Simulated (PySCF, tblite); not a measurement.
# GaCl3+ (doublet): fragmentation of the cation

Aim: compute the fragmentation of the cation of GaCl3+ (doublet) (`[Cl][Ga]([Cl])[Cl+]`).

Programs: tblite 0.8.0 and PySCF 2.14.0, with routines of our own; each step states its level. All values are computed. Atoms count from 0.

## 1. The starting structure

4 atoms, charge 1, multiplicity 2; geometry from: start built from the parent or by distance geometry.

## 2. Geometry optimisation with GFN2-xTB

What the job is given:

```
{"job": {"kind": "relax", "xc": "GFN2-xTB", "basis": "xTB"}, "charge": 1, "multiplicity": 2}
Cl    -0.724400     1.972200    -0.020000
Ga    -0.001800     0.005100    -0.036300
Cl     2.119400    -0.349600     0.034400
Cl    -1.358400    -1.610400    -0.073100
```

Launch:

```console
$ OMP_NUM_THREADS=1 python redox_run.py task.json out
```

One launch serves the whole session: the jobs run in the order shown.

The log of the run:

```text
step      E/eV     max force
  0    -394.04072    0.407
  1    -394.04475    0.292
  2    -394.04921    0.034
  3    -394.04925    0.033
  4    -394.04942    0.021
  5    -394.04944    0.018
  6    -394.04948    0.023
  7    -394.04951    0.023
  8    -394.04954    0.015
  9    -394.04955    0.009
```

Relaxation path:

| step | energy from step 0 (eV) | largest force (eV/Å) |
| --- | --- | --- |
| 0 | 0.0000 | 0.4068 |
| 1 | -0.0040 | 0.2916 |
| 2 | -0.0085 | 0.0335 |
| 3 | -0.0085 | 0.0333 |
| 4 | -0.0087 | 0.0209 |
| 5 | -0.0087 | 0.0182 |
| 6 | -0.0088 | 0.0234 |
| 7 | -0.0088 | 0.0230 |
| 8 | -0.0088 | 0.0151 |
| 9 | -0.0088 | 0.0088 |

Distances of close pairs at the start and the end, largest changes first:

| bond | before (Å) | after (Å) | change (Å) |
| --- | --- | --- | --- |
| Cl0–Ga1 | 2.096 | 2.128 | +0.032 |
| Ga1–Cl2 | 2.152 | 2.125 | -0.027 |
| Ga1–Cl3 | 2.110 | 2.125 | +0.015 |

The next job starts from the end point, and lists it.

## 3. Vibrational analysis with GFN2-xTB

What the job is given:

```
{"job": {"kind": "ir", "xc": "GFN2-xTB", "basis": "xTB"}, "charge": 1, "multiplicity": 2}
Cl    -0.728682     1.991891    -0.024412
Ga     0.014108    -0.001740    -0.022112
Cl     2.109634    -0.351053     0.029398
Cl    -1.360359    -1.621849    -0.077881
```

The log of the run:

```text
mode    cm-1     km/mol
  1      57.1      0.36
  2      58.6      0.42
  3     124.5      0.07
  4     290.3      0.00
  5     331.0      0.27
  6     334.1      0.31
ZPE 7.151  H(298)-E 26.310  G(298)-E -75.623 kJ/mol  S 341.88 J/(mol K)
```

The strongest bands and the atoms that carry them (share of the mass-weighted mode):

| cm⁻¹ | km/mol | atoms |
| --- | --- | --- |
| 57 | 0.4 | Cl0 44 %, Cl3 26 %, Ga1 21 % |
| 59 | 0.4 | Cl2 43 %, Cl3 26 %, Ga1 22 % |
| 124 | 0.1 | Ga1 60 %, Cl2 13 %, Cl3 13 %, Cl0 13 % |
| 331 | 0.3 | Cl0 39 %, Ga1 39 %, Cl3 15 % |
| 334 | 0.3 | Ga1 39 %, Cl2 34 %, Cl3 26 % |

## 4. Optimising the geometry at PBE0-D3(BJ)/def2-SVP

What the job is given:

```
{"job": {"xc": "PBE0", "basis": "def2-SVP", "d3": "d3bj", "grid": 1, "kind": "geom"}, "charge": 1, "multiplicity": 2}
Cl    -0.728682     1.991891    -0.024412
Ga     0.014108    -0.001740    -0.022112
Cl     2.109634    -0.351053     0.029398
Cl    -1.360359    -1.621849    -0.077881
```

The log of the run:

```text
step   0  E = -3303.82113859  max force = 0.001715
step   1  E = -3303.82136537  max force = 0.003700
step   2  E = -3303.82288818  max force = 0.011041
step   3  E = -3303.82408305  max force = 0.014841
step   4  E = -3303.82612216  max force = 0.016468
step   5  E = -3303.82880616  max force = 0.013889
step   6  E = -3303.82022368  max force = 0.042715
step   7  E = -3303.83274451  max force = 0.005017
step   8  E = -3303.83283866  max force = 0.002041
step   9  E = -3303.83295156  max force = 0.001878
step  10  E = -3303.83298255  max force = 0.001638
step  11  E = -3303.83299645  max force = 0.000497
step  12  E = -3303.83299537  max force = 0.000392
optimisation converged
```

It took 62 s on 1 thread of AMD EPYC 7B13, shared host.

Relaxation path: (the energy doesn't fall at every step)

| step | energy from step 0 (eV) | largest force component (eV/Å) |
| --- | --- | --- |
| 0 | 0.0000 | 0.0882 |
| 1 | -0.0062 | 0.1903 |
| 2 | -0.0476 | 0.5678 |
| 3 | -0.0801 | 0.7632 |
| 4 | -0.1356 | 0.8468 |
| 5 | -0.2086 | 0.7142 |
| 6 | 0.0249 | 2.1965 |
| 7 | -0.3158 | 0.2580 |
| 8 | -0.3184 | 0.1050 |
| 9 | -0.3214 | 0.0966 |
| 10 | -0.3223 | 0.0842 |
| 11 | -0.3227 | 0.0256 |
| 12 | -0.3226 | 0.0202 |

Close pairs (by a distance rule), those that changed most:

| bond | before (Å) | after (Å) | change (Å) |
| --- | --- | --- | --- |
| Ga1–Cl2 | 2.125 | 2.054 | -0.071 |
| Cl0–Ga1 | 2.128 | 2.192 | +0.064 |
| Ga1–Cl3 | 2.125 | 2.186 | +0.061 |

The end geometry:

| atom | x (Å) | y (Å) | z (Å) |
| --- | --- | --- | --- |
| Cl0 | -0.8079 | 1.7739 | 0.0193 |
| Ga1 | 0.3229 | -0.1032 | -0.0309 |
| Cl2 | 2.2562 | -0.7970 | -0.0457 |
| Cl3 | -1.7282 | -0.8592 | -0.0398 |

| at the end point | value |
| --- | --- |
| point group (found at 0.08 Å tolerance) | C2v |
| rotational constants (GHz, main isotopes) | 3.714, 1.512, 1.074 |
| ⟨S²⟩ | 0.754 |

## 5. Single point (GaCl3+ (doublet)): PBE0-D3(BJ)/def2-TZVP

Geometry: PBE0-D3(BJ)/def2-SVP, that of another charge or spin state.

What the job is given:

```
{"job": {"kind": "sp", "xc": "PBE0", "basis": "def2-TZVP", "d3": "d3bj", "grid": 2}, "charge": 1, "multiplicity": 2}
Cl    -0.740670     1.978281    -0.014716
Ga     0.008907    -0.003592    -0.013281
Cl     2.101915    -0.341971     0.031219
Cl    -1.355920    -1.625014    -0.052521
```

The log of the run:

```text
final grid: 48528 points
cycle   1  E = -3304.5425026658  dE =  3.310e-09  |g| = 7.234e-05  |ddm| = 1.029e-04
converged SCF energy = -3304.5425026658
```

Run time: 44 s. Hardware: 1 thread of AMD EPYC 7B13, shared host.

## 6. Single point (GaCl₃): PBE0-D3(BJ)/def2-TZVP

Geometry: PBE0-D3(BJ)/def2-SVP, that of another charge or spin state.

What the job is given:

```
{"job": {"kind": "sp", "xc": "PBE0", "basis": "def2-TZVP", "d3": "d3bj", "grid": 2}, "charge": 0, "multiplicity": 1}
Cl    -0.807893     1.773879     0.019326
Ga     0.322869    -0.103240    -0.030929
Cl     2.256169    -0.797001    -0.045717
Cl    -1.728195    -0.859250    -0.039777
```

The log of the run:

```text
coarse grid: 26368 points
cycle   1  E = -3304.7938668896  dE = -7.123e-02  |g| = 9.202e-01  |ddm| = 1.966e+00
cycle   2  E = -3304.6026225141  dE =  1.912e-01  |g| = 1.466e+00  |ddm| = 1.570e+00
cycle   3  E = -3304.9188805620  dE = -3.163e-01  |g| = 7.845e-02  |ddm| = 1.003e+00
cycle   4  E = -3304.9196462908  dE = -7.657e-04  |g| = 4.403e-02  |ddm| = 8.695e-02
cycle   5  E = -3304.9201987848  dE = -5.525e-04  |g| = 3.681e-03  |ddm| = 4.142e-02
cycle   6  E = -3304.9202018681  dE = -3.083e-06  |g| = 1.595e-03  |ddm| = 4.600e-03
final grid: 48528 points
cycle   7  E = -3304.9201657997  dE = -1.496e-07  |g| = 1.432e-03  |ddm| = 2.433e-03
cycle   8  E = -3304.9201658069  dE = -7.153e-09  |g| = 1.463e-03  |ddm| = 2.088e-03
cycle   9  E = -3304.9201661302  dE = -3.233e-07  |g| = 2.396e-04  |ddm| = 1.039e-03
cycle  10  E = -3304.9201661380  dE = -7.798e-09  |g| = 1.927e-05  |ddm| = 1.527e-04
converged SCF energy = -3304.9201661380
```

Run time: 3.8 s. Hardware: 1 thread of AMD EPYC 7B13, shared host.

## 7. Single point (GaCl₃+ (doublet)): PBE0-D3(BJ)/def2-TZVP

Geometry: PBE0-D3(BJ)/def2-SVP.

What the job is given:

```
{"job": {"kind": "sp", "xc": "PBE0", "basis": "def2-TZVP", "d3": "d3bj", "grid": 2}, "charge": 1, "multiplicity": 2}
Cl    -0.807893     1.773879     0.019326
Ga     0.322869    -0.103240    -0.030929
Cl     2.256169    -0.797001    -0.045717
Cl    -1.728195    -0.859250    -0.039777
```

The log of the run:

```text
final grid: 48528 points
cycle   1  E = -3304.1519934821  dE =  3.584e-01  |g| = 6.425e-01  |ddm| = 1.011e+00
cycle   2  E = -3301.7076265406  dE =  2.444e+00  |g| = 2.036e+00  |ddm| = 2.552e+00
cycle   3  E = -3304.4214677215  dE = -2.714e+00  |g| = 4.626e-01  |ddm| = 2.139e+00
cycle   4  E = -3304.5183877611  dE = -9.692e-02  |g| = 2.421e-01  |ddm| = 3.495e-01
cycle   5  E = -3304.5422579131  dE = -2.387e-02  |g| = 1.284e-01  |ddm| = 1.404e-01
cycle   6  E = -3304.5525102272  dE = -1.025e-02  |g| = 5.716e-02  |ddm| = 9.982e-02
cycle   7  E = -3304.5544239253  dE = -1.914e-03  |g| = 2.782e-02  |ddm| = 5.843e-02
cycle   8  E = -3304.5549065160  dE = -4.826e-04  |g| = 8.753e-03  |ddm| = 2.904e-02
cycle   9  E = -3304.5549449322  dE = -3.842e-05  |g| = 3.140e-03  |ddm| = 7.400e-03
cycle  10  E = -3304.5549526120  dE = -7.680e-06  |g| = 2.993e-04  |ddm| = 3.812e-03
cycle  11  E = -3304.5549526857  dE = -7.375e-08  |g| = 1.705e-04  |ddm| = 4.632e-04
cycle  12  E = -3304.5549527030  dE = -1.730e-08  |g| = 3.590e-05  |ddm| = 1.663e-04
cycle  13  E = -3304.5549527045  dE = -1.424e-09  |g| = 1.691e-05  |ddm| = 6.392e-05
converged SCF energy = -3304.5549527045
```

It took 8 s on 1 thread of AMD EPYC 7B13, shared host.

## 8. Optimising the geometry with GFN2-xTB

This step treats GaCl₂+, `[Cl][Ga]=[Cl+]`.

What the job is given:

```
{"job": {"kind": "relax", "xc": "GFN2-xTB", "basis": "xTB"}, "charge": 1, "multiplicity": 1}
Ga     0.025200    -0.009700    -0.018600
Cl     2.091200    -0.333300     0.008200
Cl    -1.338500    -1.632600    -0.049300
```

The log of the run:

```text
step      E/eV     max force
  0    -269.68579    1.203
  1    -269.71683    1.099
  2    -269.93815    1.867
  3    -270.08020    2.042
  4    -270.29547    1.252
  5    -270.36162    0.483
  6    -270.37246    0.261
  7    -270.37402    0.100
  8    -270.37426    0.014
  9    -270.37426    0.012
 10    -270.37428    0.009
```

Relaxation path:

| step | energy from step 0 (eV) | largest force (eV/Å) |
| --- | --- | --- |
| 0 | 0.0000 | 1.2030 |
| 1 | -0.0310 | 1.0991 |
| 2 | -0.2524 | 1.8666 |
| 3 | -0.3944 | 2.0418 |
| 4 | -0.6097 | 1.2519 |
| 5 | -0.6758 | 0.4835 |
| 6 | -0.6867 | 0.2608 |
| 7 | -0.6882 | 0.1003 |
| 8 | -0.6885 | 0.0144 |
| 9 | -0.6885 | 0.0120 |
| 10 | -0.6885 | 0.0091 |

Distances of close pairs at the start and the end, largest changes first:

| bond | before (Å) | after (Å) | change (Å) |
| --- | --- | --- | --- |
| Ga0–Cl2 | 2.120 | 2.070 | -0.050 |
| Ga0–Cl1 | 2.091 | 2.070 | -0.022 |

The next job starts from the end point, and lists it.

## 9. Infrared spectrum with GFN2-xTB

What the job is given:

```
{"job": {"kind": "ir", "xc": "GFN2-xTB", "basis": "xTB"}, "charge": 1, "multiplicity": 1}
Ga     0.259884    -0.659479    -0.019895
Cl     2.200964     0.057656     0.012538
Cl    -1.682983    -1.373830    -0.052333
```

The log of the run:

```text
mode    cm-1     km/mol
  1      98.7      0.36
  2      98.8      0.38
  3     316.6      0.00
  4     453.3      6.16
ZPE 5.786  H(298)-E 20.068  G(298)-E -62.390 kJ/mol  S 276.56 J/(mol K)
```

The strongest bands and the atoms that carry them (share of the mass-weighted mode):

| cm⁻¹ | km/mol | atoms |
| --- | --- | --- |
| 99 | 0.4 | Ga0 50 %, Cl1 25 %, Cl2 25 % |
| 99 | 0.4 | Ga0 50 %, Cl1 25 %, Cl2 25 % |
| 453 | 6.2 | Ga0 50 %, Cl1 25 %, Cl2 25 % |

## 10. Optimising the geometry at PBE0-D3(BJ)/def2-SVP

This step treats GaCl₂+, `[Cl][Ga]=[Cl+]`.

What the job is given:

```
{"job": {"xc": "PBE0", "basis": "def2-SVP", "d3": "d3bj", "grid": 1, "kind": "geom"}, "charge": 1, "multiplicity": 1}
Ga     0.259884    -0.659479    -0.019895
Cl     2.200964     0.057656     0.012538
Cl    -1.682983    -1.373830    -0.052333
```

The log of the run:

```text
step   0  E = -2843.94535303  max force = 0.012121
step   1  E = -2843.94601288  max force = 0.002866
step   2  E = -2843.94602832  max force = 0.000252
step   3  E = -2843.94602988  max force = 0.000089
optimisation converged
```

Run time: 6.1 s. Hardware: 1 thread of AMD EPYC 7B13, shared host.

Along the way:

| step | energy from step 0 (eV) | largest force component (eV/Å) |
| --- | --- | --- |
| 0 | 0.0000 | 0.6233 |
| 1 | -0.0180 | 0.1474 |
| 2 | -0.0184 | 0.0130 |
| 3 | -0.0184 | 0.0046 |

Distances of close pairs at the start and the end, largest changes first:

| bond | before (Å) | after (Å) | change (Å) |
| --- | --- | --- | --- |
| Ga0–Cl2 | 2.070 | 2.038 | -0.032 |
| Ga0–Cl1 | 2.070 | 2.038 | -0.031 |

The end geometry stands in the next job.

| at the end point | value |
| --- | --- |
| point group (found at 0.08 Å tolerance) | Dinfh |
| rotational constants (GHz, main isotopes) | 1.739, 1.739 |

## 11. Single point (GaCl₂+): PBE0-D3(BJ)/def2-TZVP

Geometry: PBE0-D3(BJ)/def2-SVP.

What the job is given:

```
{"job": {"kind": "sp", "xc": "PBE0", "basis": "def2-TZVP", "d3": "d3bj", "grid": 2}, "charge": 1, "multiplicity": 1}
Ga     0.259409    -0.658882    -0.019898
Cl     2.171138     0.048086    -0.005859
Cl    -1.652682    -1.364857    -0.033933
```

The log of the run:

```text
coarse grid: 20048 points
cycle   1  E = -2844.3921321761  dE =  2.182e-01  |g| = 9.213e-01  |ddm| = 1.868e+00
cycle   2  E = -2844.2050019424  dE =  1.871e-01  |g| = 1.474e+00  |ddm| = 1.660e+00
cycle   3  E = -2844.5114606990  dE = -3.065e-01  |g| = 1.011e-01  |ddm| = 1.040e+00
cycle   4  E = -2844.5125801498  dE = -1.119e-03  |g| = 4.321e-02  |ddm| = 1.073e-01
cycle   5  E = -2844.5131047030  dE = -5.246e-04  |g| = 6.092e-03  |ddm| = 4.977e-02
cycle   6  E = -2844.5131151094  dE = -1.041e-05  |g| = 1.265e-03  |ddm| = 5.939e-03
cycle   7  E = -2844.5131153873  dE = -2.779e-07  |g| = 1.250e-04  |ddm| = 9.888e-04
final grid: 36784 points
cycle   8  E = -2844.5131201509  dE = -3.293e-08  |g| = 1.350e-04  |ddm| = 5.272e-04
cycle   9  E = -2844.5131201526  dE = -1.676e-09  |g| = 1.172e-04  |ddm| = 1.921e-04
cycle  10  E = -2844.5131201550  dE = -2.412e-09  |g| = 1.424e-05  |ddm| = 7.902e-05
converged SCF energy = -2844.5131201550
```

Wall time 1.8 s (1 thread of AMD EPYC 7B13, shared host).

## 12. Relaxing the molecule with GFN2-xTB

This step treats GaCl+ (doublet), labelled `[Cl+]=[Ga]` (the label fixes atoms and charge, not where charge and spin sit).

What the job is given:

```
{"job": {"kind": "relax", "xc": "GFN2-xTB", "basis": "xTB"}, "charge": 1, "multiplicity": 2}
Ga     0.275700    -0.665000    -0.025200
Cl    -1.663400    -1.356200    -0.056900
```

The log of the run:

```text
step      E/eV     max force
  0    -144.46000    1.124
  1    -144.48980    0.742
  2    -144.51723    0.168
  3    -144.51903    0.033
  4    -144.51911    0.002
```

Along the way:

| step | energy from step 0 (eV) | largest force (eV/Å) |
| --- | --- | --- |
| 0 | 0.0000 | 1.1242 |
| 1 | -0.0298 | 0.7421 |
| 2 | -0.0572 | 0.1677 |
| 3 | -0.0590 | 0.0329 |
| 4 | -0.0591 | 0.0022 |

The bond:

| bond | before (Å) | after (Å) | change (Å) |
| --- | --- | --- | --- |
| Ga0–Cl1 | 2.059 | 2.176 | +0.117 |

The final coordinates are the input of the step that follows.

## 13. Vibrational analysis with GFN2-xTB

What the job is given:

```
{"job": {"kind": "ir", "xc": "GFN2-xTB", "basis": "xTB"}, "charge": 1, "multiplicity": 2}
Ga     0.330877    -0.645314    -0.024275
Cl    -1.718636    -1.375888    -0.057853
```

The log of the run:

```text
mode    cm-1     km/mol
  1     284.0      5.06
ZPE 1.698  H(298)-E 11.532  G(298)-E -62.145 kJ/mol  S 247.11 J/(mol K)
```

Which atoms move in the most intense modes:

| cm⁻¹ | km/mol | atoms |
| --- | --- | --- |
| 284 | 5.1 | Cl1 66 %, Ga0 34 % |

## 14. Geometry optimisation at PBE0-D3(BJ)/def2-SVP

This step treats GaCl+ (doublet), labelled `[Cl+]=[Ga]` (the label fixes atoms and charge, not where charge and spin sit).

What the job is given:

```
{"job": {"xc": "PBE0", "basis": "def2-SVP", "d3": "d3bj", "grid": 1, "kind": "geom"}, "charge": 1, "multiplicity": 2}
Ga     0.330877    -0.645314    -0.024275
Cl    -1.718636    -1.375888    -0.057853
```

The log of the run:

```text
step   0  E = -2383.96422665  max force = 0.015548
step   1  E = -2383.96509813  max force = 0.008175
step   2  E = -2383.96533632  max force = 0.001325
step   3  E = -2383.96534443  max force = 0.000263
optimisation converged
```

Wall time 4.3 s (1 thread of AMD EPYC 7B13, shared host).

Relaxation path:

| step | energy from step 0 (eV) | largest force component (eV/Å) |
| --- | --- | --- |
| 0 | 0.0000 | 0.7995 |
| 1 | -0.0237 | 0.4204 |
| 2 | -0.0302 | 0.0681 |
| 3 | -0.0304 | 0.0135 |

The bond:

| bond | before (Å) | after (Å) | change (Å) |
| --- | --- | --- | --- |
| Ga0–Cl1 | 2.176 | 2.108 | -0.068 |

The final coordinates are the input of the step that follows.

| at the end point | value |
| --- | --- |
| point group (found at 0.08 Å tolerance) | Cinfv |
| rotational constants (GHz, main isotopes) | 4.904, 4.904 |
| ⟨S²⟩ | 0.755 |

## 15. Single point (GaCl+ (doublet)): PBE0-D3(BJ)/def2-TZVP

Geometry: PBE0-D3(BJ)/def2-SVP.

What the job is given:

```
{"job": {"kind": "sp", "xc": "PBE0", "basis": "def2-TZVP", "d3": "d3bj", "grid": 2}, "charge": 1, "multiplicity": 2}
Ga     0.245407    -0.555872    -0.188106
Cl    -1.633159    -1.465326     0.105978
```

The log of the run:

```text
coarse grid: 13736 points
cycle   1  E = -2384.2721082897  dE = -2.458e-02  |g| = 5.660e-01  |ddm| = 1.053e+00
cycle   2  E = -2384.0729253419  dE =  1.992e-01  |g| = 9.407e-01  |ddm| = 1.197e+00
cycle   3  E = -2384.3651142138  dE = -2.922e-01  |g| = 1.228e-01  |ddm| = 7.514e-01
cycle   4  E = -2384.3710724435  dE = -5.958e-03  |g| = 3.863e-02  |ddm| = 1.485e-01
cycle   5  E = -2384.3720403544  dE = -9.679e-04  |g| = 5.042e-03  |ddm| = 4.285e-02
cycle   6  E = -2384.3720549612  dE = -1.461e-05  |g| = 2.482e-03  |ddm| = 7.535e-03
cycle   7  E = -2384.3720587771  dE = -3.816e-06  |g| = 3.723e-04  |ddm| = 2.671e-03
final grid: 25040 points
cycle   8  E = -2384.3720194562  dE = -1.984e-07  |g| = 3.118e-04  |ddm| = 8.697e-04
cycle   9  E = -2384.3720194755  dE = -1.928e-08  |g| = 4.117e-04  |ddm| = 5.546e-04
cycle  10  E = -2384.3720195133  dE = -3.789e-08  |g| = 4.826e-05  |ddm| = 2.299e-04
cycle  11  E = -2384.3720195180  dE = -4.678e-09  |g| = 4.537e-05  |ddm| = 1.961e-04
converged SCF energy = -2384.3720195180
```

Wall time 1.5 s (1 thread of AMD EPYC 7B13, shared host).

## 16. Fragmentation of the cation (GaCl₃, [Cl][Ga]([Cl])[Cl]): PBE0-D3(BJ)/def2-TZVP

This step combines the energies above: geometries from PBE0-D3(BJ)/def2-SVP, zero-point and thermal terms from GFN2-xTB.

What the job is given:

```
{"job": {"kind": "ms", "cap": 8, "geom": {"xc": "PBE0", "basis": "def2-SVP", "d3": "d3bj", "grid": 1}, "level": {"xc": "PBE0", "basis": "def2-TZVP", "d3": "d3bj"}}, "charge": 0, "multiplicity": 1}
Cl    -0.740670     1.978281    -0.014716
Ga     0.008907    -0.003592    -0.013281
Cl     2.101915    -0.341971     0.031219
Cl    -1.355920    -1.625014    -0.052521
```

Output (the driver's rows laid out field by field):

```text
fragmentation thresholds of the radical cation, PBE0-D3(BJ)/def2-TZVP // PBE0-D3(BJ)/def2-SVP

row 1
  mz                      139
  route                   bond cut
  ion                     formula Cl2Ga, charge 1, multiplicity 1, smiles [Cl][Ga]=[Cl+], kept yes, pieces 1, point_group Dinfh
  lost                    formula Cl, charge 0, multiplicity 2, smiles [Cl], kept yes, pieces 1
  threshold_ev            12.3332
  electronic_ev           12.3633
  enthalpy                1192.25

row 2
  mz                      104
  route                   bond cut
  ion                     formula ClGa, charge 1, multiplicity 2, smiles [Cl+]=[Ga], kept yes, pieces 1, point_group Cinfv
  lost                    formula Cl, charge 0, multiplicity 2, smiles [Cl], kept yes, pieces 1; formula Cl, charge 0, multiplicity 2, smiles [Cl], kept yes, pieces 1
  from_mz                 139
  threshold_ev            16.2009
  electronic_ev           16.2734
  enthalpy                1567.18
```

It took 2.5 min on 1 thread of AMD EPYC 7B13, shared host.

Some single points behind these values are not shown above.

From this job:

| quantity | value |
| --- | --- |
| vertical ionisation | 11.49 eV |
| adiabatic ionisation | 11.14 eV |

Thresholds above the neutral molecule, for the routes that were computed (an m/z can be reached lower by another route):

| m/z | ion | lost | route | eV |
| --- | --- | --- | --- | --- |
| 139 | [Cl][Ga]=[Cl+] | [Cl] | bond cut | 12.33 |
| 104 | [Cl+]=[Ga] | [Cl] + [Cl] | bond cut | 16.20 |

## 17. Single point (GaCl3+ (doublet)): PBE0-D3(BJ)/aug-cc-pVDZ

Geometry: PBE0-D3(BJ)/def2-SVP, that of another charge or spin state.

What the job is given:

```
{"job": {"kind": "sp", "xc": "PBE0", "basis": "aug-cc-pVDZ", "d3": "d3bj", "grid": 2}, "charge": 1, "multiplicity": 2}
Cl    -0.740670     1.978281    -0.014716
Ga     0.008907    -0.003592    -0.013281
Cl     2.101915    -0.341971     0.031219
Cl    -1.355920    -1.625014    -0.052521
```

The log of the run:

```text
final grid: 48528 points
cycle   1  E = -3304.4851799104  dE =  1.514e-09  |g| = 4.786e-05  |ddm| = 1.584e-04
converged SCF energy = -3304.4851799104
```

Run time: 29 s. Hardware: 1 thread of AMD EPYC 7B13, shared host.

## 18. Single point (GaCl3): PBE0-D3(BJ)/aug-cc-pVDZ

Geometry: PBE0-D3(BJ)/def2-SVP, that of another charge or spin state.

What the job is given:

```
{"job": {"kind": "sp", "xc": "PBE0", "basis": "aug-cc-pVDZ", "d3": "d3bj", "grid": 2}, "charge": 0, "multiplicity": 1}
Cl    -0.807893     1.773879     0.019326
Ga     0.322869    -0.103240    -0.030929
Cl     2.256169    -0.797001    -0.045717
Cl    -1.728195    -0.859250    -0.039777
```

The log of the run:

```text
coarse grid: 26368 points
cycle   1  E = -3304.7788821717  dE = -6.309e-02  |g| = 5.131e-01  |ddm| = 3.913e+00
cycle   2  E = -3304.6833651791  dE =  9.552e-02  |g| = 7.668e-01  |ddm| = 4.055e+00
cycle   3  E = -3304.8637532204  dE = -1.804e-01  |g| = 4.798e-02  |ddm| = 2.362e+00
cycle   4  E = -3304.8643514331  dE = -5.982e-04  |g| = 1.661e-02  |ddm| = 1.241e-01
cycle   5  E = -3304.8644318192  dE = -8.039e-05  |g| = 4.932e-03  |ddm| = 4.747e-02
cycle   6  E = -3304.8644393572  dE = -7.538e-06  |g| = 8.110e-04  |ddm| = 1.331e-02
final grid: 48528 points
cycle   7  E = -3304.8643673742  dE =  2.619e-08  |g| = 8.856e-04  |ddm| = 4.371e-03
cycle   8  E = -3304.8643672736  dE =  1.006e-07  |g| = 1.047e-03  |ddm| = 4.784e-03
cycle   9  E = -3304.8643676225  dE = -3.489e-07  |g| = 5.446e-05  |ddm| = 2.638e-03
cycle  10  E = -3304.8643676233  dE = -8.263e-10  |g| = 6.740e-06  |ddm| = 1.428e-04
converged SCF energy = -3304.8643676233
```

Run time: 3 s. Hardware: 1 thread of AMD EPYC 7B13, shared host.

(Part 1 of 4 ends here.)
